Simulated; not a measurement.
# WC: what a guessed cell relaxes into, part 2 of 2

The task: take a trial cell of WC to zero force and stress.

DFT PBE, scalar-relativistic, plane waves, PAW. Earlier steps stand in the parts before.

**5. Relaxation on the finer mesh**

The end of the coarse run is made exact in the group found at a tolerance of 0.06 Å and reduced to its primitive cell.

File input.yaml:

```yaml
crystal:
  lattice:
    - [2.9427044769, 0.0, 0.0]
    - [0.0, 2.9427044769, 0.0]
    - [0.0, 0.0, 3.0138681257]
  atoms:
    - { symbol: W, position: [0.0, 0.0, 0.0] }
    - { symbol: C, position: [0.5, 0.5, 0.0] }
basis:
  ecutwfc: 420
kpoints:
  mp_grid: { grid: [18, 18, 18] }
hamiltonian:
  xc: pbe
scf:
  occupations: { method: gaussian, width: 0.1 }
output:
  forces: true
  stress: true
  eigenvalues: true
  write_density: true
  write_potential: true
  elf: true
  volumetric_format: npy
relax:
  adjacent_minimum: "off"
  f_tol: 0.01
  max_steps: 80
  cell: { stress_tol: 0.05 }
```

On the command line:

```bash
$ dft run input.yaml --threads 1 --pin off --max-ram 2560MiB --backend cpu --events-out ev --progress --plain --runs-dir out
```

Output:

```text
Warning: RAYON_NUM_THREADS=1 ignored (pool sized by the plan → 1); use --threads N
Engine: dft, x86_64-unknown-linux-gnu
Pseudopotentials: kind: paw
Pseudopotential: W, paw, valence charge 14, recommended cutoff 420 eV (normal), W.paw
Pseudopotential: C, paw, valence charge 4, recommended cutoff 420 eV (normal), C.paw
Functional definition: PBE
  parameter kappa = 0.804
  parameter beta = 0.06672455060314922
  exchange = pbe_x(kappa = kappa, mu = beta*pi^2/3)
  correlation = pbe_c(beta = beta)
Crystal: 2 atoms, lattice volume = 26.099 Å³
Basis set: ecut = 420 eV, 487 PW (Γ), exchange–correlation on 40×40×48 points (8 copies of the dense FFT grid, shifted against one another)
Bands: 13, of which v1, the nominal top of the filled ones, is band 9 counted from 1 (8 counted from 0)
Symmetry: 16 space group operations
Space group: P4/mmm (ITA 123), of the structure as read, at distance tolerance 3.0e-5 Å
k-points: 550 of 5832
Non-local potential: W, projectors of the file, l = 0: 3, l = 1: 2, l = 2: 2, l = 3: 1
Non-local potential: C, projectors of the file, l = 0: 2, l = 1: 2, l = 2: 1
PAW form: soft (Blöchl's): semilocal exchange-correlation on the pseudo side does not see the compensation charge
PAW one-centre angular grid: W, 590 points (default); XC on 64 Gauss nodes
PAW one-centre angular grid: C, 110 points (default); XC on 64 Gauss nodes
Initial density: superposition of atomic densities (neutral atoms: chi_scale 0, normalization atom), corrected by the library's trained network
Initial wavefunctions: pseudopotential atomic-orbital guess
Functional: x = pbe(κ = 0.804, μ = 0.2195149727645171), c = pbe(β = 0.06672455060314922)
SCF iter   1: F=—  HF=-10634.329030 eV  |F-HF|=—  |Δ(HF+E_count)|=         —  Δρ=1.80e-2  dr2=7.72e-2  ethr=1.77e-3  ⟨swp⟩=5.0  Hψ=37359  notcnv=0
preconditioner: auto → none  [metal: Δε(μ)=0.003 eV  Ē_g=8.720 eV  σ=0.100 eV  W_gap=0.02  n_scr=6 (ndim 8)  ℏωp=23.0 eV  f_vac=0.000  D(μ)=1.09/eV (n_scr^D=6)  sad-step TF]
SCF iter   2: F=—  HF=-10634.316529 eV  |F-HF|=—  |Δ(HF+E_count)|=   1.25e-2  Δρ=1.13e-2  dr2=3.63e-2  ethr=4.29e-4  ⟨swp⟩=1.0  Hψ=11551  notcnv=0
SCF iter   3: F=—  HF=-10634.306037 eV  |F-HF|=—  |Δ(HF+E_count)|=   1.05e-2  Δρ=1.07e-3  dr2=1.64e-4  ethr=2.02e-4  ⟨swp⟩=2.2  Hψ=9862  notcnv=0
SCF iter   4: F=—  HF=-10634.306080 eV  |F-HF|=—  |Δ(HF+E_count)|=   4.30e-5  Δρ=2.85e-4  dr2=1.61e-5  ethr=9.13e-7  ⟨swp⟩=2.3  Hψ=11678  notcnv=0
SCF iter   5: F=—  HF=-10634.306065 eV  |F-HF|=—  |Δ(HF+E_count)|=   1.42e-5  Δρ=2.71e-5  dr2=1.23e-7  ethr=8.97e-8  ⟨swp⟩=2.4  Hψ=10484  notcnv=0
SCF iter   6: F=-10634.306065 eV  HF=-10634.306065 eV  |F-HF|=3.98e-9  |Δ(HF+E_count)|=   3.70e-8  Δρ=6.29e-6  dr2=3.14e-9  ethr=5.56e-10  ⟨swp⟩=10.0  Hψ=49348  notcnv=0
SCF 1 converged in 6 iterations: F = -10634.306065 eV  dr2 = 3.14e-9
relax step   1: F+E_penalty+E_count = -10634.30606543 eV  Δ(F+E_penalty+E_count) = +0.000e0 eV  max|allowed force component| = 9.861e-32 eV/Å  Δτ_max = 0.0000 Å  P = -0.286 GPa  Ω = 26.099 Å³  (6 SCF iters, dr2 threshold 1.00e-7 eV, accepted)
Crystal: 2 atoms, lattice volume = 26.386 Å³
Basis set: ecut = 420 eV, 495 PW (Γ), exchange–correlation on 40×40×48 points (8 copies of the dense FFT grid, shifted against one another)
Initial density: handed on by an earlier stage of this run
Initial wavefunctions: those handed on with the density
iter 1 solved again at ethr=6.52e-7 eV; its pass at ethr=3.10e-3 eV (dr2=1.17e-4 eV) is discarded
SCF iter   1: F=—  HF=-10634.304780 eV  |F-HF|=—  |Δ(HF+E_count)|=         —  Δρ=8.52e-4  dr2=1.15e-4  ethr=6.52e-7  ⟨swp⟩=2.1  Hψ=51800  notcnv=0
preconditioner: auto → none  [metal: Δε(μ)=0.002 eV  Ē_g=8.679 eV  σ=0.100 eV  W_gap=0.01  n_scr=6 (ndim 8)  ℏωp=22.9 eV  f_vac=0.000  D(μ)=1.12/eV (n_scr^D=6)]
SCF iter   2: F=—  HF=-10634.304777 eV  |F-HF|=—  |Δ(HF+E_count)|=   3.43e-6  Δρ=4.06e-4  dr2=2.24e-5  ethr=6.40e-7  ⟨swp⟩=1.1  Hψ=7319  notcnv=0
SCF iter   3: F=—  HF=-10634.304786 eV  |F-HF|=—  |Δ(HF+E_count)|=   8.78e-6  Δρ=4.84e-5  dr2=2.76e-7  ethr=1.24e-7  ⟨swp⟩=2.6  Hψ=9837  notcnv=0
iter 4 did not close the SCF: its close was put off for the readings that it lacked (scf_convergence_deferred on its scf_iter line)
SCF iter   4: F=-10634.304786 eV  HF=-10634.304786 eV  |F-HF|=2.16e-10  |Δ(HF+E_count)|=   1.96e-7  Δρ=3.61e-6  dr2=1.85e-9  ethr=1.53e-9  ⟨swp⟩=2.3  Hψ=10251  notcnv=0
iter 5 did not close the SCF: its close was put off for the readings that it lacked (scf_convergence_deferred on its scf_iter line)
SCF iter   5: F=-10634.304786 eV  HF=-10634.304786 eV  |F-HF|=7.28e-11  |Δ(HF+E_count)|=  6.42e-10  Δρ=6.64e-7  dr2=1.23e-10  ethr=1.03e-11  ⟨swp⟩=2.1  Hψ=11102  notcnv=0
SCF iter   6: F=-10634.304786 eV  HF=-10634.304786 eV  |F-HF|=1.82e-12  |Δ(HF+E_count)|=  1.64e-11  Δρ=1.49e-7  dr2=2.86e-12  ethr=1.00e-12  ⟨swp⟩=4.6  Hψ=33700  notcnv=0
SCF 2 converged in 6 iterations: F = -10634.304786 eV  dr2 = 2.86e-12
relax step   2: F+E_penalty+E_count = -10634.30478601 eV  Δ(F+E_penalty+E_count) = +1.279e-3 eV  max|allowed force component| = 3.944e-31 eV/Å  Δτ_max = 0.0000 Å  P = -0.731 GPa  Ω = 26.386 Å³  energy of the carried Pulay correction = -3.949e-4 eV  (6 SCF iters, dr2 threshold 2.00e-7 eV, rejected (line search))
Crystal: 2 atoms, lattice volume = 26.169 Å³
iter 1 solved again at ethr=1.19e-6 eV; its pass at ethr=3.10e-3 eV (dr2=2.14e-4 eV) is discarded
SCF iter   1: F=—  HF=-10634.306518 eV  |F-HF|=—  |Δ(HF+E_count)|=         —  Δρ=7.72e-4  dr2=1.42e-4  ethr=1.19e-6  ⟨swp⟩=2.3  Hψ=47796  notcnv=0
preconditioner: auto → none  [metal: Δε(μ)=0.006 eV  Ē_g=8.702 eV  σ=0.100 eV  W_gap=0.03  n_scr=6 (ndim 8)  ℏωp=23.0 eV  f_vac=0.000  D(μ)=1.16/eV (n_scr^D=6)]
SCF iter   2: F=—  HF=-10634.306505 eV  |F-HF|=—  |Δ(HF+E_count)|=   1.26e-5  Δρ=3.40e-4  dr2=2.43e-5  ethr=7.88e-7  ⟨swp⟩=1.9  Hψ=8834  notcnv=0
SCF iter   3: F=—  HF=-10634.306493 eV  |F-HF|=—  |Δ(HF+E_count)|=   1.24e-5  Δρ=5.29e-5  dr2=5.05e-7  ethr=1.35e-7  ⟨swp⟩=2.1  Hψ=8825  notcnv=0
SCF iter   4: F=—  HF=-10634.306492 eV  |F-HF|=—  |Δ(HF+E_count)|=   7.34e-7  Δρ=1.02e-5  dr2=1.27e-8  ethr=2.80e-9  ⟨swp⟩=2.1  Hψ=10062  notcnv=0
SCF iter   5: F=—  HF=-10634.306492 eV  |F-HF|=—  |Δ(HF+E_count)|=   6.42e-9  Δρ=1.18e-6  dr2=1.52e-10  ethr=7.06e-11  ⟨swp⟩=2.2  Hψ=10276  notcnv=0
SCF iter   6: F=-10634.306492 eV  HF=-10634.306492 eV  |F-HF|=1.82e-12  |Δ(HF+E_count)|=  1.62e-10  Δρ=1.66e-7  dr2=4.13e-12  ethr=1.00e-12  ⟨swp⟩=6.6  Hψ=31806  notcnv=0
SCF 3 converged in 6 iterations: F = -10634.306492 eV  dr2 = 4.13e-12
relax step   3: F+E_penalty+E_count = -10634.30649204 eV  Δ(F+E_penalty+E_count) = -4.266e-4 eV  max|allowed force component| = 7.889e-31 eV/Å  Δτ_max = 0.0000 Å  P = -0.041 GPa  Ω = 26.169 Å³  energy of the carried Pulay correction = -8.971e-5 eV  (6 SCF iters, accepted)
Initial wavefunctions: pseudopotential atomic-orbital guess (no wavefunctions were taken with the density)
iter 1 solved again at ethr=3.72e-8 eV; its pass at ethr=3.10e-3 eV (dr2=6.70e-6 eV) is discarded
SCF iter   1: F=—  HF=-10634.306589 eV  |F-HF|=—  |Δ(HF+E_count)|=         —  Δρ=6.82e-5  dr2=3.28e-8  ethr=3.72e-8  ⟨swp⟩=3.2  Hψ=56892  notcnv=0
preconditioner: auto → none  [metal: Δε(μ)=0.009 eV  Ē_g=8.700 eV  σ=0.100 eV  W_gap=0.05  n_scr=6 (ndim 8)  ℏωp=23.0 eV  f_vac=0.000  D(μ)=1.16/eV (n_scr^D=6)]
SCF iter   2: F=—  HF=-10634.306581 eV  |F-HF|=—  |Δ(HF+E_count)|=   8.32e-6  Δρ=3.41e-5  dr2=8.58e-9  ethr=1.82e-10  ⟨swp⟩=2.5  Hψ=11522  notcnv=0
SCF iter   3: F=—  HF=-10634.306582 eV  |F-HF|=—  |Δ(HF+E_count)|=   1.58e-6  Δρ=1.02e-6  dr2=3.23e-10  ethr=4.77e-11  ⟨swp⟩=2.0  Hψ=9707  notcnv=0
SCF iter   4: F=—  HF=-10634.306582 eV  |F-HF|=—  |Δ(HF+E_count)|=  4.73e-11  Δρ=4.99e-7  dr2=6.39e-11  ethr=1.79e-12  ⟨swp⟩=1.1  Hψ=7261  notcnv=0
iter 5 did not close the SCF: its close was put off for the readings that it lacked (scf_convergence_deferred on its scf_iter line)
SCF iter   5: F=-10634.306582 eV  HF=-10634.306582 eV  |F-HF|=1.82e-12  |Δ(HF+E_count)|=  2.73e-11  Δρ=3.73e-8  dr2=2.29e-13  ethr=1.00e-12  ⟨swp⟩=1.1  Hψ=7305  notcnv=0
SCF iter   6: F=-10634.306582 eV  HF=-10634.306582 eV  |F-HF|=5.46e-12  |Δ(HF+E_count)|=  1.82e-12  Δρ=9.80e-9  dr2=9.48e-15  ethr=1.00e-12  ⟨swp⟩=4.1  Hψ=27116  notcnv=0
SCF 4 converged in 6 iterations: F = -10634.306582 eV  dr2 = 9.48e-15
relax step   4: F+E_penalty+E_count = -10634.30658230 eV  Δ(F+E_penalty+E_count) = -9.026e-5 eV  max|allowed force component| = 4.733e-30 eV/Å  Δτ_max = 0.0000 Å  P = -0.036 GPa  Ω = 26.169 Å³  stress off target by 4.98e-2 GPa  SCF on the basis re-selected at this cell (its energy is not comparable with the rows above)  (6 SCF iters)
basis re-selected at this cell: Δ(F+E_penalty+E_count) = -9.026e-5 eV, ΔP = +0.005 GPa vs the last step (what re-selecting the basis moved, of the pressure what is left beyond the Pulay correction that the steps carried, after the strain that the cell walked since its last selection, with what the two solves' SCF thresholds leave and, on support functions, any second-order correction that the steps lacked; it is no measure of the basis error at this ecutwfc). This SCF's stress stands 4.98e-2 GPa from its target on what of the cell is left free (relax.cell.stress_tol is 5.00e-2 GPa) and its largest allowed force component is 4.73e-30 eV/Å (relax.f_tol is 1.00e-2 eV/Å): within both
SCF converged after 6 iterations
Free energy (F): -10634.306582 eV
Harris-Foulkes:  -10634.306582 eV  (|F-HF|=5.46e-12)
Internal energy: -10634.300797 eV  (E = F + TS)
E sigma→0 (E₀):  -10634.303690 eV
Entropy (-TS):   -0.005785 eV (-2.893 meV/atom)
Fermi energy:    15.860850 eV
--- Per-component energies (eV) ---
  E_band       = -147.230035
  E_kinetic    = 536.050203
  E_local      = -944.904696  (includes V_loc(G=0)·N_el)
  E_nonlocal   = 27.241471
  E_hartree    = 330.907361
  E_xc         = -313.776098
  E_vxc        = -296.671303  (∫ρ·V_xc dr)
  E_paw        = -8660.997058  (= ΣΔE_a)
  E_vpaw       = -130.760390  (= ΣTr[D̂ρ^β])
  E_aug_tail   = -0.000041  (compensation charges beyond the density's cutoff)
  E_ewald      = -1608.821939
  E_smearing   = -0.005785  (= −TS)
  E_closure    = -0.000000  (closes the sum)
  Σ components = -10634.306582   (vs F -10634.306582, Δ=0.00e0)
--- Forces (eV/Å), atoms counted from 1 ---
  atom   1  W      0.00000000     0.00000000     0.00000000
  atom   2  C     -0.00000000    -0.00000000     0.00000000
  max |Σ_I F_I| component: 9.47e-30 eV/Å
--- Stress (GPa, compression-positive) ---
       -0.049789       0.000000       0.000000
        0.000000      -0.049789       0.000000
        0.000000       0.000000      -0.008054
  P = ⅓ Tr σ = -0.0359 GPa (-0.359 kbar)
--- Band table (eV; the first three rows and the last of 550) ---
  k-point 0: bands = ["-58.5594", "-22.7023", "-22.7023", "-22.5157", "2.0951", "11.7493", "11.8353", "15.5731", "15.5731", "15.9368", "17.1165", "18.0804", "18.0804"]
  k-point 1: bands = ["-58.5590", "-22.7015", "-22.7015", "-22.5259", "2.1218", "11.7630", "11.8658", "15.5800", "15.5800", "15.9134", "17.1216", "18.0156", "18.0156"]
  k-point 2: bands = ["-58.5576", "-22.6992", "-22.6992", "-22.5552", "2.1996", "11.8026", "11.9335", "15.6002", "15.6002", "15.8845", "17.1364", "17.8344", "17.8344"]
  k-point 549: bands = ["-58.4923", "-23.1188", "-23.1188", "-22.7379", "4.2109", "12.8462", "12.8462", "13.8248", "13.8248", "13.9480", "19.6069", "20.0979", "23.2204"]
--- Relaxed structure (3 steps of the walk, 2 accepted, 1 SCFs on fresh bases) ---
  F+E_penalty+E_count = -10634.30658230 eV   max|allowed force component| = 4.733e-30 eV/Å   (the final SCF, on the basis selected at the relaxed cell)
  cell:  # Å, volume = 26.1691 Å³
    - [2.9399362334948105, 4.7766266330156686e-35, 0.0]
    - [4.7766266330156686e-35, 2.9399362334948105, 0.0]
    - [0.0, 0.0, 3.0277034033467323]
  atoms:
    - { symbol: W, position: [-6.391368810832764e-38, -6.391368810832764e-38, 0.0] }
    - { symbol: C, position: [0.5000000000000001, 0.5000000000000001, 0.0] }
```

It took 99 s on 1 thread of AMD EPYC (Zen 3), shared host; peak memory 0.51 GiB.

Step by step:

| step | E - E(step 1) (eV/cell) | largest force component (eV/Å) | pressure (GPa) | volume (Å³) |
| --- | --- | --- | --- | --- |
| 1 | 0.0000 | 0.0000 | -0.29 | 26.10 |
| 2 | 0.0013 | 0.0000 | -0.73 | 26.39 |
| 3 | -0.0004 | 0.0000 | -0.04 | 26.17 |
| 4 | -0.0005 | 0.0000 | -0.04 | 26.17 |

Step 1 is the start. Step 4 repeats the geometry before it on a plane-wave basis chosen anew for that cell, so its energy need not be comparable with the rows above. Step 2 was tried and not accepted.

|  | before | after | change |
| --- | --- | --- | --- |
| a (Å) | 2.943 | 2.940 | -0.1 % |
| b (Å) | 2.943 | 2.940 | -0.1 % |
| c (Å) | 3.014 | 3.028 | +0.5 % |
| volume (Å³/atom) | 13.05 | 13.08 | +0.3 % |
| shortest distance (Å) | 2.081 | 2.079 | -0.1 % |
| space group (0.01 Å) | P4/mmm | P4/mmm | same |

The run keeps the 16 symmetry operations of the start, so it could not have lowered the symmetry.

Density in a lattice plane of the grid's cell (edges 2.94 and 2.94 Å, at 0.000 of the third edge), which holds W and C.

Values in e/Å³, 12 rows by 12 columns:
```
4.78 5.14 4.17 1.99 0.67 0.44 0.41 0.44 0.67 1.99 4.17 5.14
4.63 4.17 2.81 1.34 0.67 0.59 0.59 0.59 0.67 1.34 2.81 4.17
2.32 1.99 1.34 0.89 0.82 0.92 0.98 0.92 0.82 0.89 1.34 1.99
0.69 0.67 0.67 0.82 1.12 1.43 1.55 1.43 1.12 0.82 0.67 0.67
0.39 0.44 0.59 0.92 1.43 1.77 1.81 1.77 1.43 0.92 0.59 0.44
0.35 0.41 0.59 0.98 1.55 1.81 1.75 1.81 1.55 0.98 0.59 0.41
0.39 0.44 0.59 0.92 1.43 1.77 1.81 1.77 1.43 0.92 0.59 0.44
0.69 0.67 0.67 0.82 1.12 1.43 1.55 1.43 1.12 0.82 0.67 0.67
2.32 1.99 1.34 0.89 0.82 0.92 0.98 0.92 0.82 0.89 1.34 1.99
4.63 4.17 2.81 1.34 0.67 0.59 0.59 0.59 0.67 1.34 2.81 4.17
4.78 5.14 4.17 1.99 0.67 0.44 0.41 0.44 0.67 1.99 4.17 5.14
3.54 4.78 4.63 2.32 0.69 0.39 0.35 0.39 0.69 2.32 4.63 4.78
```
Columns run along the first of these edges and rows up along the second, over one cell in 12 and 12 even steps from the bottom left corner. Atoms in the plane (fractional): W at (1.00, 1.00), C at (0.50, 0.50).

ELF in the same plane.

Ten even steps from '0' (0.00) to '9' (0.80):
```
124788642234443224688742
456888542345554324588865
788886433457775433468888
998865334689998643356889
666543457899999875434566
443334578999999987543334
222345789998889998754322
223468999875457899986432
334579999742124799997543
345689999631013699998654
334579999742124799997543
223468999875457899986432
222345789998889998754322
443334578999999987543334
666543457899999875434566
998865334689998643356889
788886433457775433468888
456888542345554324588865
124788642234443224688742
013688642223332224688631
```
Columns run along the first of these edges and rows up along the second, over one cell in 24 and 20 even steps from the bottom left corner. Atoms in the plane (fractional): W at (1.00, 1.00), C at (0.50, 0.50).

Both are smooth fields of the valence electrons: close to the nuclei they are not physical.

Maxima of ELF outside the ion cores: 0.81 beside C, off the lines to its neighbours, 0.7 Å from C; 0.56 on the W–W line, 1.5 Å from W.

**6. What came out**

The summary covers parts 1 to 2. Changes of volume or cell count from the first structure of part 1.

| quantity | value |
| --- | --- |
| symmetry at the end (tolerance 0.05 Å) | space group P4/mmm (No. 123) |
| conventional cell | a = 2.940 Å, b = 2.940 Å, c = 3.028 Å, α = 90.00°, β = 90.00°, γ = 90.00° |
| volume | 13.08 Å³/atom |
| energy over the elements | +0.73 eV/atom |
| gap on the mesh | none (metal) |

**Reading.** The space group P4/mmm (No. 123) is kept, and the volume per atom shrinks by 11.0 % from the first guess. The formation energy is positive, so the separate elements lie lower. No finished test with a distortion of lower symmetry is shown, so the end may be a saddle point. Spin-orbit coupling is left out for W.
